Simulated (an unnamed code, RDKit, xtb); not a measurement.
# C4H9AlO: ranking a sample of isomers

Which of a sample of isomers of C4H9AlO is the most stable in the gas at 298.15 K, and what are its properties? The sample is small against all isomers, and the most stable one of this formula need not be in it.

The funnel: GFN2-xTB relaxations, single points with a density functional, relaxations at B3LYP-D3(BJ)/def2-SVP, harmonic vibrations (at GFN2-xTB), and a last energy at a higher level. All values are calculated.

2 further runs of the same task are left out: 2 set aside as unsound or not needed.

## (1) Drawing up candidates

Isomers were taken from a list of plausible structures; this is a sample, not all of them. That gives 4 candidates.

| label | SMILES | spin |
| --- | --- | --- |
| c066 | C=C[C@@H](O)[AlH][CH3] | singlet |
| c580 | C=C[CH2][Al]([CH3])[OH] | singlet |
| c630 | C=[CH][Al]([CH3])[CH2]O | singlet |
| c731 | C=C[CH2][AlH][CH2]O | singlet |

Candidates are built by distance geometry, with a force field where one applies, in up to four conformers (letters a to d).

## (2) First filter: tight binding

All 16 starts are relaxed the same way. One of them, c066c (taken from a list of positional isomers, embedded by distance geometry and UFF), in full:

File start.xyz:

```xyz
15
c066c
C     -2.130604    -0.471508     0.918073
C     -1.003009    -1.188988     0.850607
C     -0.676259    -1.974575    -0.445141
C      1.222043     0.628783    -1.686052
Al    -0.232285    -0.752929    -1.894417
O     -1.749309    -2.827566    -0.719170
H     -2.883551    -0.478946     0.125767
H     -2.351016     0.041163     1.844696
H     -0.343257    -1.211573     1.700873
H      0.218211    -2.573086    -0.177153
H     -1.342080    -3.502644    -1.371542
H     -1.060743    -0.813396    -3.291529
H      1.658297     0.523224    -0.726037
H      0.745225     1.593150    -1.847850
H      1.976647     0.457733    -2.449106
```

Run with:

```console
$ xtb start.xyz --gfn 2 --opt
```

Standard output, cut to the lines that bear on the results:

```text
* xtb version 6.7.1
[...]
          :  # basis functions                  39          :
[...]
          :  # electrons                        34          :
[...]
          :  Hamiltonian                  GFN2-xTB          :
[...]
          :  net charge                          0          :
          :  unpaired electrons                  0          :
[...]
   *** convergence criteria satisfied after 14 iterations ***
[...]
   *** GEOMETRY OPTIMIZATION CONVERGED AFTER 44 ITERATIONS ***
[...]
   *** convergence criteria satisfied after 3 iterations ***
[...]
         ::                     SUMMARY                     ::
         :::::::::::::::::::::::::::::::::::::::::::::::::::::
         :: total energy             -18.235937048870 Eh    ::
         :: gradient norm              0.000476702687 Eh/a0 ::
         :: HOMO-LUMO gap              4.163089762886 eV    ::
         ::.................................................::
         :: SCC energy               -18.474612205099 Eh    ::
         :: -> isotropic ES            0.042782100597 Eh    ::
         :: -> anisotropic ES          0.009960766084 Eh    ::
         :: -> anisotropic XC          0.005266842217 Eh    ::
         :: -> dispersion             -0.008684153193 Eh    ::
         :: repulsion energy           0.238675156228 Eh    ::
         :: add. restraining           0.000000000000 Eh    ::
         :: total charge              -0.000000000000 e     ::
         :::::::::::::::::::::::::::::::::::::::::::::::::::::
[...]
        17        2.0000           -0.3519874              -9.5781 (HOMO)
        18                         -0.1989966              -5.4150 (LUMO)
[...]
          | TOTAL ENERGY              -18.235937048870 Eh   |
          | GRADIENT NORM               0.000476702687 Eh/α |
          | HOMO-LUMO GAP               4.163089762886 eV   |
           -------------------------------------------------
[...]
```

## (3) The minima found

16 of the 16 relaxations converged; 6 ended on a minimum already found. 10 distinct structures remain:

| label | start | SMILES after | spin | energy (kcal/mol) | note |
| --- | --- | --- | --- | --- | --- |
| c580b | drawn | C=C[CH2][Al]([CH3])[OH] | singlet | 0.0 |  |
| c580d | drawn | C=C[CH2][Al]([CH3])[OH] | singlet | 0.7 |  |
| c580c | drawn | C=C[CH2][Al]([CH3])[OH] | singlet | 1.3 |  |
| c066c | drawn | [CH2][CH][CH]1[OH][AlH]1[CH3] ‡ | singlet | 37.0 | bonds changed |
| c066d | drawn | [CH2][CH][CH]1[OH][AlH]1[CH3] ‡ | singlet | 38.3 | bonds changed |
| c731d | drawn | [CH2][CH][CH2][AlH]1[CH2][OH]1 ‡ | singlet | 43.7 | bonds changed |
| c731c | drawn | [CH2][CH][CH2][AlH]1[CH2][OH]1 ‡ | singlet | 44.5 | bonds changed |
| c731a | drawn | [CH2][CH][CH2][AlH]1[CH2][OH]1 ‡ | singlet | 44.6 | bonds changed |
| c630b | drawn | [CH2][CH][Al]1([CH3])[CH2][OH]1 ‡ | singlet | 59.4 | bonds changed |
| c630d | drawn | [CH2][CH][Al]1([CH3])[CH2][OH]1 ‡ | singlet | 59.9 | bonds changed |

‡ marks the bonded skeleton alone, with all bonds drawn single: no Lewis structure was assigned that passes a check against the bond lengths.

## (4) Screening with a density functional

A choice of the minima (the low ones first, few conformers of a pattern, up to a cap) and the lowest that fell apart get a single point at r2SCAN-D4/def2-SVP on the tight-binding geometry, and one at HF/STO-3G for comparison. The lowest singlets are also tried as triplets at the same geometry (label ending in t). The first, c580b:

File input.yaml:

```yaml
crystal:
  periodic: [false, false, false]
  atoms:
    - {symbol: C, position_ang: [1.913056, 1.132006, 1.298976]}
    - {symbol: C, position_ang: [1.428099, 0.644846, 0.166092]}
    - {symbol: C, position_ang: [0.348018, -0.364312, 0.065082]}
    - {symbol: C, position_ang: [-1.794247, 2.439479, -0.157526]}
    - {symbol: Al, position_ang: [-1.470619, 0.473661, -0.261193]}
    - {symbol: O, position_ang: [-2.690838, -0.575154, -0.604461]}
    - {symbol: H, position_ang: [1.545407, 0.802673, 2.257557]}
    - {symbol: H, position_ang: [2.690215, 1.877000, 1.315610]}
    - {symbol: H, position_ang: [1.819642, 1.008868, -0.777057]}
    - {symbol: H, position_ang: [0.289641, -0.953011, 0.988883]}
    - {symbol: H, position_ang: [0.555264, -1.068277, -0.750057]}
    - {symbol: H, position_ang: [-0.896006, 2.984103, 0.135021]}
    - {symbol: H, position_ang: [-2.575338, 2.682697, 0.566906]}
    - {symbol: H, position_ang: [-2.125674, 2.847820, -1.115128]}
    - {symbol: H, position_ang: [-3.392699, -1.177580, -0.804468]}
basis:
  gaussian:
    orbitals: def2-SVP
hamiltonian:
  xc: {name: r2SCAN}
  dispersion: d4
scf:
  lower_state_search: off
output: {orbitals: {seedname: orbitals}}
```

Run with:

```console
$ dft run input.yaml --threads 2 --pin off --max-ram 5220MiB --events-out events.jsonl --progress --plain --runs-dir runs
```

Standard output, cut to the lines that bear on the results:

```text
Warning: RAYON_NUM_THREADS=2 ignored (pool sized by the plan → 2); use --threads N
Functional definition: r2SCAN
  name "r2SCAN"
[...]
1490 factors; their error is unknown
[...]
mean field -12928.52080830 eV, -475.1143764390 hartree, gradient 6.6e-6 eV, S^2 0.000000; 0 other end points of the search recorded, 0 dependent functions left out
reference -12928.52082159 eV, -475.1143769272 hartree; 27, 27 occupied and 106, 106 virtual orbitals, 1490 factors
Total energy: -12928.59923386 eV, -475.1172585250 hartree
Checks for a lower state left out: stability, starts, cluster_reference, orbital_swaps, neighbouring_geometries, increment
```

Run time: 2.9 s. Hardware: 2 threads of Arm Neoverse V1, shared host; peak memory 0.16 GiB.

Relative energies in kcal/mol, each column from its lowest structure that stays in one piece:

| label | SMILES | spin | GFN2-xTB | HF/STO-3G | r2SCAN-D4/def2-SVP |
| --- | --- | --- | --- | --- | --- |
| c580b | C=C[CH2][Al]([CH3])[OH] | singlet | 0.0 | 0.0 | 0.0 |
| c580d | C=C[CH2][Al]([CH3])[OH] | singlet | 0.7 | 0.2 | 0.6 |
| c066c | [CH2][CH][CH]1[OH][AlH]1[CH3] ‡ | singlet | 37.0 | 19.8 | 46.4 |
| c066d | [CH2][CH][CH]1[OH][AlH]1[CH3] ‡ | singlet | 38.3 | 20.8 | 48.0 |
| c580bt | C=C[CH2][Al]([CH3])[OH] | triplet | – | – | 90.3 |
| c066ct | [CH2][CH][CH]1[OH][AlH]1[CH3] ‡ | triplet | – | – | 135.3 |

‡ marks the bonded skeleton alone, with all bonds drawn single: no Lewis structure was assigned that passes a check against the bond lengths.

(Continued in part 2 of 3.)
